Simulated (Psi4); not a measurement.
# CH3Cl2Pb− (SMILES [CH3][Pb-]([Cl])[Cl]) at 3 levels

Aim: a comparison of 3 runs (HF-D4/def2-SV(P), HF/def2-SV(P), B97-3c/def2-mTZVP) of CH3Cl2Pb−. Input form: a Python script.

The calculation is run with Psi4 1.11.

6 further runs of the same task are left out: 3 that didn't finish, 3 set aside as unsound or not needed.

**1. The structure to begin with**

The species is CH3Cl2Pb− (7 atoms), meant as a singlet with charge -1. SMILES: `[CH3][Pb-]([Cl])[Cl]`. Geometry: a GFN2-xTB relaxation, a rough one for these elements and not checked as a minimum.

Bond lengths: C1–Pb2 2.401 Å, Pb2–Cl3 2.608 Å, Pb2–Cl4 2.609 Å, C1–H5 1.091 Å, C1–H6 1.085 Å, C1–H7 1.085 Å. Angles: C1–Pb2–Cl3 96.4°, C1–Pb2–Cl4 96.3°, Cl3–Pb2–Cl4 107.3°, Pb2–C1–H5 109.8°, Pb2–C1–H6 112.2°, Pb2–C1–H7 112.6°, H5–C1–H6 107.4°, H5–C1–H7 107.3°, H6–C1–H7 107.3°.

**2. The energy at HF-D4/def2-SV(P) (density fitting, core potential) (run 1)**

run.py reads:

```python
import psi4

psi4.set_memory(1600000000)
psi4.set_num_threads(1)
psi4.core.set_output_file('output.dat', False)

m = psi4.geometry("""
-1 1
C     -1.033460    -0.001700    -0.010310
Pb     1.161720     0.001720    -0.982990
Cl     2.046150    -2.096670     0.289000
Cl     2.035410     2.105320     0.288230
H     -1.782520    -0.144760    -0.789970
H     -1.261030     0.933400     0.491200
H     -1.166290    -0.797300     0.714840
no_reorient
no_com
""")

psi4.set_options(dict(basis='def2-SV(P)', reference='rhf', scf_type='df'))

e = psi4.energy('hf-d4', molecule=m)
print(f'hf-d4 energy: {e:.10f} Eh')
```

Run with:

```
$ python run.py
```

output.dat:

```text
[...]
    !!!  WARNING: ECP capability is in beta. Please check occupations closely.  !!!
[...]
  Running in c1 symmetry.
[...]
  Nuclear repulsion =  280.760176860562240
[...]
  Multiplicity = 1
[...]
  Nalpha       = 33
  Nbeta        = 33
[...]
    Number of basis functions: 82
[...]
   @DF-RHF iter   1: -1150.12086391707612   -2.26258e+00   6.10624e-03 DIIS/ADIIS
[...]
   @DF-RHF iter   8: -1150.27993318571612   -1.98620e-07   9.08437e-07 DIIS
[...]
    Orbital Energies [Eh]
    ---------------------
    Doubly Occupied:
       1A   -104.549651     2A   -104.549482     3A    -11.048031
       4A    -10.310784     5A    -10.310614     6A     -7.785058
       7A     -7.784889     8A     -7.783682     9A     -7.783582
      10A     -7.783513    11A     -7.783411    12A     -6.009524
      13A     -3.695058    14A     -3.695011    15A     -3.688675
      16A     -0.927462    17A     -0.920227    18A     -0.914669
      19A     -0.909405    20A     -0.909343    21A     -0.833229
      22A     -0.821220    23A     -0.745159    24A     -0.443372
      25A     -0.389253    26A     -0.386811    27A     -0.268303
      28A     -0.256009    29A     -0.248628    30A     -0.238654
      31A     -0.233447    32A     -0.218163    33A     -0.139432
[...]
  @DF-RHF Final Energy: -1150.27993318571612
   => Energetics <=
    Nuclear Repulsion Energy =            280.7601768605622397
    One-Electron Energy =               -2233.3086479659536963
    Two-Electron Energy =                 802.2906446484086018
    Total Energy =                      -1150.2799331857161178
[...]
 Multipole Moments:
 ------------------------------------------------------------------------------------
     Multipole            Electronic (a.u.)      Nuclear  (a.u.)        Total (a.u.)
 ------------------------------------------------------------------------------------
 L = 1.  Multiply by 2.5417464519 to convert [e a0] to [Debye]
 Dipole X            :       -162.8824644          159.7456548           -3.1368097
 Dipole Y            :         -0.3222071            0.3137512           -0.0084558
 Dipole Z            :         21.0053927          -21.6537292           -0.6483365
 Magnitude           :                                                    3.2031214
[...]
```

Standard output:

```text
hf-d4 energy: -1150.2799331857 Eh
```

It took 3.6 s on 1 thread of Intel Xeon 6975P-C (Granite Rapids), shared host; peak memory 0.24 GiB.

**3. The energy at HF/def2-SV(P) (density fitting, core potential) (run 2)**

ch3cl2pb.xyz reads:

```xyz
7
CH3Cl2Pb
C     -1.033460    -0.001700    -0.010310
Pb     1.161720     0.001720    -0.982990
Cl     2.046150    -2.096670     0.289000
Cl     2.035410     2.105320     0.288230
H     -1.782520    -0.144760    -0.789970
H     -1.261030     0.933400     0.491200
H     -1.166290    -0.797300     0.714840
```

calc.py reads:

```python
import psi4

psi4.set_memory('1600 MB')
psi4.set_num_threads(1)
psi4.core.set_output_file('psi4.out', False)

with open('ch3cl2pb.xyz') as f:
    atoms = ''.join(f.readlines()[2:])
mol = psi4.geometry('-1 1\n' + atoms + 'no_reorient\nno_com')

options = {'basis': 'def2-SV(P)', 'reference': 'rhf', 'scf_type': 'df'}
psi4.set_options(options)

e, wfn = psi4.energy("scf", return_wfn=True)
print(f'scf energy: {e:.10f} Eh')
```

Run with:

```
$ python calc.py
```

psi4.out:

```text
[...]
    !!!  WARNING: ECP capability is in beta. Please check occupations closely.  !!!
[...]
  Running in c1 symmetry.
[...]
  Nuclear repulsion =  280.760176860562240
[...]
  Multiplicity = 1
[...]
  Nalpha       = 33
  Nbeta        = 33
[...]
    Number of basis functions: 82
[...]
   @DF-RHF iter   1: -1150.09875718834292   -2.26258e+00   6.10624e-03 ADIIS/DIIS
[...]
   @DF-RHF iter   8: -1150.25782645698291   -1.98620e-07   9.08437e-07 DIIS
[...]
    Orbital Energies [Eh]
    ---------------------
    Doubly Occupied:
       1A   -104.549651     2A   -104.549482     3A    -11.048031
       4A    -10.310784     5A    -10.310614     6A     -7.785058
       7A     -7.784889     8A     -7.783682     9A     -7.783582
      10A     -7.783513    11A     -7.783411    12A     -6.009524
      13A     -3.695058    14A     -3.695011    15A     -3.688675
      16A     -0.927462    17A     -0.920227    18A     -0.914669
      19A     -0.909405    20A     -0.909343    21A     -0.833229
      22A     -0.821220    23A     -0.745159    24A     -0.443372
      25A     -0.389253    26A     -0.386811    27A     -0.268303
      28A     -0.256009    29A     -0.248628    30A     -0.238654
      31A     -0.233447    32A     -0.218163    33A     -0.139432
[...]
  @DF-RHF Final Energy: -1150.25782645698291
   => Energetics <=
    Nuclear Repulsion Energy =            280.7601768605622397
    One-Electron Energy =               -2233.3086479659536963
    Two-Electron Energy =                 802.2906446484086018
    Total Energy =                      -1150.2578264569829116
[...]
 Multipole Moments:
 ------------------------------------------------------------------------------------
     Multipole            Electronic (a.u.)      Nuclear  (a.u.)        Total (a.u.)
 ------------------------------------------------------------------------------------
 L = 1.  Multiply by 2.5417464519 to convert [e a0] to [Debye]
 Dipole X            :       -162.8824644          159.7456548           -3.1368097
 Dipole Y            :         -0.3222071            0.3137512           -0.0084558
 Dipole Z            :         21.0053927          -21.6537292           -0.6483365
 Magnitude           :                                                    3.2031214
[...]
```

Standard output:

```text
scf energy: -1150.2578264570 Eh
```

Wall time 1.9 s (1 thread of Intel Xeon 6975P-C (Granite Rapids), shared host); peak memory 0.23 GiB.

**4. The charge distribution at B97-3c/def2-mTZVP (density fitting, core potential) (run 3)**

ch3cl2pb.xyz is that of step 3.

job.py reads:

```python
import psi4

psi4.set_memory(1600000000)
psi4.set_num_threads(1)
psi4.set_output_file('ch3cl2pb.out', False)

with open('ch3cl2pb.xyz') as f:
    atoms = ''.join(f.readlines()[2:])
geom = psi4.geometry('-1 1\n' + atoms + 'no_reorient\nno_com')

psi4.set_options({
    'reference': 'rks',
    'scf_type': 'df',
    'orbital_optimizer_package': 'ooo',
})

energy_value, wavefunction = psi4.energy("b97-3c", return_wfn=True)
psi4.oeprop(wavefunction, "NO_OCCUPATIONS", "ESP_AT_NUCLEI", "MULTIPOLE(3)", "DIPOLE", "WIBERG_LOWDIN_INDICES", title="B97-3C")
print('E =', round(energy_value, 9))
for k, v in sorted(psi4.core.scalar_variables().items()):
    print(f'{k:45s} {v:18.10f}')
```

Run with:

```
$ python job.py
```

ch3cl2pb.out:

```text
[...]
    !!!  WARNING: ECP capability is in beta. Please check occupations closely.  !!!
[...]
  Running in c1 symmetry.
[...]
  Nuclear repulsion =  280.760176860562240
[...]
  Multiplicity = 1
[...]
  Nalpha       = 33
  Nbeta        = 33
[...]
    Number of basis functions: 108
[...]
 WARNING: Atomic UHF is not converging! Try casting from a smaller basis or call Rob at CCMST.
   -------------------------
[...]
   @DF-RKS iter   1: -1152.81382752740501   -1.15281e+03   1.12119e-02 ADIIS+DIIS
[...]
   @DF-RKS iter  11: -1153.57377161206136   -3.00763e-08   4.74232e-07 Converged
[...]
    Orbital Energies [Eh]
    ---------------------
    Doubly Occupied:
       1A   -100.415227     2A   -100.415068     3A     -9.716375
       4A     -9.001371     5A     -9.001222     6A     -6.832094
       7A     -6.831945     8A     -6.827994     9A     -6.827842
      10A     -6.827476    11A     -6.827326    12A     -5.163029
      13A     -3.035425    14A     -3.034619    15A     -3.027651
      16A     -0.624080    17A     -0.618833    18A     -0.614248
      19A     -0.611905    20A     -0.611273    21A     -0.521864
      22A     -0.512844    23A     -0.454358    24A     -0.282586
      25A     -0.195564    26A     -0.192165    27A     -0.121291
      28A     -0.102846    29A     -0.092717    30A     -0.081672
      31A     -0.080939    32A     -0.078902    33A     -0.032809
[...]
  @DF-RKS Final Energy: -1153.60264341222501
   => Energetics <=
    Nuclear Repulsion Energy =            280.7601768605622397
    One-Electron Energy =               -2234.3073004593411497
    Two-Electron Energy =                 879.5555275997086255
    DFT Exchange-Correlation Energy =     -79.5821756129887206
    Empirical Dispersion Energy =          -0.0288718001658937
    VV10 Nonlocal Energy =                  0.0000000000000000
    Total Energy =                      -1153.6026434122250066
[...]
 Multipole Moments:
 ------------------------------------------------------------------------------------
     Multipole            Electronic (a.u.)      Nuclear  (a.u.)        Total (a.u.)
 ------------------------------------------------------------------------------------
 L = 1.  Multiply by 2.5417464519 to convert [e a0] to [Debye]
 Dipole X            :       -162.8600072          159.7456548           -3.1143524
 Dipole Y            :         -0.3213967            0.3137512           -0.0076454
 Dipole Z            :         20.9568877          -21.6537292           -0.6968414
 Magnitude           :                                                    3.1913692
[...]
```

Standard output:

```text
E = -1153.602643412
B973C DISPERSION CORRECTION ENERGY                 -0.0166800804
CURRENT ENERGY                                  -1153.6026434122
CURRENT REFERENCE ENERGY                        -1153.6026434122
DFT FUNCTIONAL TOTAL ENERGY                     -1153.5737716121
DFT TOTAL ENERGY                                -1153.6026434122
DFT VV10 ENERGY                                     0.0000000000
DFT XC ENERGY                                     -79.5821756130
DISPERSION CORRECTION ENERGY                       -0.0288718002
ESP AT CENTER 1                                   -14.9498460488
ESP AT CENTER 2                                   -19.5600258846
ESP AT CENTER 3                                   -64.6489814993
ESP AT CENTER 4                                   -64.6489561400
ESP AT CENTER 5                                    -1.2737378151
ESP AT CENTER 6                                    -1.2795546217
ESP AT CENTER 7                                    -1.2800019727
GRID ELECTRONS ALPHA                               33.0000121026
GRID ELECTRONS BETA                                33.0000121026
GRID ELECTRONS TOTAL                               66.0000242052
NUCLEAR REPULSION ENERGY                          280.7601768606
ONE-ELECTRON ENERGY                             -2234.3073004593
SCF ITERATION ENERGY                            -1153.6026434122
SCF ITERATIONS                                     11.0000000000
SCF TOTAL ENERGY                                -1153.6026434122
TWO-ELECTRON ENERGY                               879.5555275997
XC GRID RADIAL POINTS                              75.0000000000
XC GRID SPHERICAL POINTS                          302.0000000000
XC GRID TOTAL POINTS                           151311.0000000000
```

Wall time 7.2 s (1 thread of Intel Xeon 6975P-C (Granite Rapids), shared host); peak memory 0.6 GiB.

**5. Overview of the runs**

| run | level | task | integration grid | energy (Eh) | HOMO energy (eV) | LUMO energy (eV) | HOMO–LUMO gap (eV) | wall time |
| --- | --- | --- | --- | --- | --- | --- | --- | --- |
| 1 | HF-D4/def2-SV(P) (density fitting, core potential) | energy | – | -1150.279933 | -3.79 | 6.58 | 10.37 | 3.6 s |
| 2 | HF/def2-SV(P) (density fitting, core potential) | energy | – | -1150.257826 | -3.79 | 6.58 | 10.37 | 1.9 s |
| 3 | B97-3c/def2-mTZVP (density fitting, core potential) | properties | 75 radial × 302 angular | -1153.602643 | -0.89 | 2.60 | 3.49 | 7.2 s |

**6. Results**

```
                                                    quantity           value
                                         run 3: total energy  -1153.60264 Eh
                                          run 3: HOMO energy        -0.89 eV
                                          run 3: LUMO energy         2.60 eV
run 3: HOMO–LUMO gap (to an unbound level, set by the basis)         3.49 eV
```

What this shows: The HOMO–LUMO gap runs from 3.49 eV (B97-3c/def2-mTZVP) to 10.37 eV (HF-D4/def2-SV(P)). The two ends differ in method and basis. The empty levels of an anion lie above zero and hang on the basis. All runs together took 13 s, the longest 7.2 s.
